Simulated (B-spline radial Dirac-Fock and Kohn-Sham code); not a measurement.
# Inner shells of Lr¹⁰¹⁺

Wanted for the Lr¹⁰¹⁺ ion: its X-ray form factor and Compton profile, the binding energy of each subshell and how cheaper methods do for the levels.

Program: B-spline radial Dirac-Fock and Kohn-Sham code, version 2. Model: a free atom or ion on a radial basis; each step names its model. All values are calculated, but those marked as tabulated.

**1. The atom as given**

Lawrencium as Lr¹⁰¹⁺, 1s2.

| Quantity | Value |
| --- | --- |
| nuclear charge | 103 |
| electrons | 2 |
| mass number | 266 |
| nuclear rms radius | 5.9465 fm |

Outer shells as boxes (Hund's rule, for the drawing alone; heavy ions are jj-coupled, and the calculation averages over the configuration):

```
1s [↑↓]
```

**2. Scattering by the electron cloud**

Model: Dirac-Fock average of configuration, finite nucleus; form factor of the spherical density, Waller-Hartree incoherent function, impulse-approximation Compton profiles.

Recorded inputs:

```ini
task = scatter
Z = 103
charge = 101
configuration = 1s2
mass_number = 266
rms_radius = 5.9465  # fm
s = [0.0, 0.05, 0.1, 0.15, 0.2, 0.25, 0.3, 0.35, 0.4, 0.45, 0.5, 0.6, 0.7, 0.8, 0.9, 1.0, 1.1, 1.2, 1.4, 1.6, 1.8, 2.0, 2.5, 3.0, 3.5, 4.0, 5.0, 6.0]  # 1/A
pz = [0, 0.1, 0.2, 0.3, 0.4, 0.5, 0.6, 0.8, 1.0, 1.2, 1.4, 1.6, 1.8, 2.0, 2.5, 3.0, 4.0, 5.0, 7.0, 10.0, 15.0, 20.0, 30.0, 40.0, 60.0, 100.0]  # a.u.
photon_energy = [1000, 2000, 10000, 17479.3, 30000, 100000, 500000, 1000000]  # eV
```

Main fields of the result record, rounded:

```text
{
  "status": "converged",
  "form_factor [e]": [2.0, 2.0, 2.0, 1.9999, 1.9999, 1.9998, 1.9998, 1.9997, 1.9996, 1.9994, 1.9993, 1.999, 1.9987, 1.9983, 1.9978, 1.9973, 1.9967, 1.9961, 1.9947, 1.993, 1.9912, 1.9892, 1.9831, 1.9757, 1.9671, 1.9572, 1.9339, 1.906],
  "incoherent": [1.0474e-10, 1.3622e-05, 5.4487e-05, 0.00012259, 0.00021793, 0.00034051, 0.00049031, 0.00066732, 0.00087154, 0.001103, 0.0013615, 0.0019602, 0.0026674, 0.003483, 0.0044067, 0.0054385, 0.0065779, 0.0078248, 0.01064, 0.013881, 0.017546, 0.021631, 0.033655, 0.048214, 0.065226, 0.0846, 0.13001, 0.1835],
  "compton_total [1/a.u.]": [0.012183, 0.012183, 0.012183, 0.012183, 0.012182, 0.012182, 0.012182, 0.012181, 0.012181, 0.012179, 0.012178, 0.012177, 0.012175, 0.012173, 0.012168, 0.012162, 0.012145, 0.012124, 0.012068, 0.011951, 0.01167, 0.011293, 0.010314, 0.0091474, 0.0067376, 0.003234],
  "shells": ["1s1/2"],
  "occupation": [2.0],
  "mean_momentum [a.u.]": [142.24],
  "r2 [bohr^2]": 0.00036966,
  "r_inverse [1/bohr]": 306.25,
  "r1 [bohr]": 0.022743,
  "coherent [b]": [2.661, 2.6609, 2.6586, 2.6538, 2.6399, 2.444, 0.83618, 0.29195],
  "incoherent_cross_section [b]": [1.1726e-05, 4.6648e-05, 0.0011169, 0.0032799, 0.0090532, 0.071211, 0.3256, 0.32733]
}
```

Form factor and incoherent function, every second point:

| s (1/Å) | f (e) | f / N | S(s) |
| --- | --- | --- | --- |
| 0 | 2.000 | 1.000 | 0 |
| 0.100 | 2.000 | 1.000 | 5.449e-05 |
| 0.200 | 2.000 | 1.000 | 2.179e-04 |
| 0.300 | 2.000 | 1.000 | 4.903e-04 |
| 0.400 | 2.000 | 1.000 | 8.715e-04 |
| 0.500 | 1.999 | 1.000 | 0.001362 |
| 0.700 | 1.999 | 0.999 | 0.002667 |
| 0.900 | 1.998 | 0.999 | 0.004407 |
| 1.10 | 1.997 | 0.998 | 0.006578 |
| 1.40 | 1.995 | 0.997 | 0.01064 |
| 1.80 | 1.991 | 0.996 | 0.01755 |
| 2.50 | 1.983 | 0.992 | 0.03366 |
| 3.50 | 1.967 | 0.984 | 0.06523 |
| 5.00 | 1.934 | 0.967 | 0.1300 |

**3. Binding energies**

Model: Dirac-Fock average of configuration, Delta-SCF, finite nucleus, first-order Breit with its frequency dependence, self-energy and vacuum polarisation.

Recorded inputs:

```ini
task = binding
```

Main fields of the result record, rounded:

```text
{
  "status": "converged",
  "shells": ["K"],
  "total_energy_parts [Ha]": [-12653.5529, 17.9978795, 0.0, 0.0, 41.7828068, -12.5157152],
  "koopmans [eV]": [171000.0],
  "dirac_coulomb [eV]": [170997.0],
  "gaunt [eV]": [-489.747],
  "retardation [eV]": [0.0],
  "breit_frequency [eV]": [0.0],
  "self_energy [eV]": [-563.924],
  "vacuum_polarisation [eV]": [168.667],
  "binding [eV]": [170112.0],
  "mean_radius [bohr]": [0.0113717]
}
```

total_energy_parts: Dirac-Coulomb, Gaunt, retardation, frequency dependence, self-energy, vacuum polarisation. 

Each level as Koopmans' value plus corrections (eV):

| level | -ε | relaxation | Breit | QED | binding |
| --- | --- | --- | --- | --- | --- |
| 1s | 170999.6 | -2.99 | -489.75 | -395.26 | 170111.6 |

**4. The levels by Dirac LDA**

Model: Dirac-Kohn-Sham LDA (Slater exchange, VWN correlation), finite nucleus, spherical and without spin polarisation.

Recorded inputs:

```ini
task = binding-ladder
method = lda,vwn
relativity = dirac
```

Main fields of the result record, rounded:

```text
{
  "status": "converged",
  "shells": ["K"],
  "minus_eigenvalue [eV]": [170038.0],
  "delta_scf [eV]": [171067.0],
  "total_energy [Ha]": -12643.2045,
  "dirac_fock_binding [eV]": [170112.0]
}
```

Against the Dirac-Fock value with Breit and QED (eV):

| level | -ε | miss | ΔSCF | miss | Dirac-Fock |
| --- | --- | --- | --- | --- | --- |
| K | 170038.0 | -73.6 | 171067.0 | +955.4 | 170111.6 |

**5. non-relativistic HF, for comparison**

Model: non-relativistic Hartree-Fock, average of configuration, point nucleus.

Recorded inputs:

```ini
task = binding-ladder
method = hf
relativity = nr
```

Main fields of the result record, rounded:

```text
{
  "status": "converged",
  "shells": ["1s"],
  "minus_eigenvalue [eV]": [142596.0],
  "delta_scf [eV]": [142594.0],
  "total_energy [Ha]": -10544.736
}
```

Against the Dirac-Fock value with Breit and QED (eV):

| level | -ε | miss | ΔSCF | miss | Dirac-Fock |
| --- | --- | --- | --- | --- | --- |
| 1s | 142595.6 | -27516.0 | 142594.1 | -27517.5 | 170111.6 |

Spin-orbit partners are averaged with weights 2j + 1.

**6. Methods side by side**

| method | level | eigenvalue miss (%) | ΔSCF miss (%) | time |
| --- | --- | --- | --- | --- |
| Dirac LDA | K | -0.04 | +0.56 | < 0.1 s |
| non-relativistic HF | 1s | -16.18 | -16.18 | < 0.1 s |
| Dirac-Fock + Breit + QED | all | - | reference | 0.08 s |

Times cover the ground state and all hole states of a step, on one thread of a shared host; states solved in an earlier step are reused, and a first call can include compiling.

**7. Outcome**

```
                                  quantity                   value
          rms radius of the electron cloud             0.0136 bohr
                   Compton profile at zero          0.01218 1/a.u.
              deepest level listed, K (1s)             170111.6 eV
                       least bound, K (1s)             170111.6 eV
     ionisation energy, NIST (theoretical)               170116 eV
           Dirac LDA, K: eigenvalue / ΔSCF  170038.0 / 171067.0 eV
non-relativistic HF, 1s: eigenvalue / ΔSCF  142595.6 / 142594.1 eV
```

In words: The cloud is so compact that f stays above half of 2 out to s = 6.00 1/Å. Incoherent scattering outweighs coherent from 1000 keV on, among the energies asked. The K (1s) level lies 2.99 eV under Koopmans' value by relaxation alone; Breit gives -489.75 and QED -395.26 eV. NIST's ionisation energy differs by +4.42 eV from the least binding energy, within its stated uncertainty. Dirac LDA misses the K level by 0.0 % with its eigenvalue and by +0.6 % with ΔSCF. Breit and QED terms, which only the reference holds, shift this level by tenths of a per cent, so the eigenvalue's nearness can be cancellation. Non-relativistic HF misses the 1s level by -16.2 % with its eigenvalue and by -16.2 % with ΔSCF, as relativity is missing. The Hartree-Fock and Dirac-Fock values hold no electron correlation.
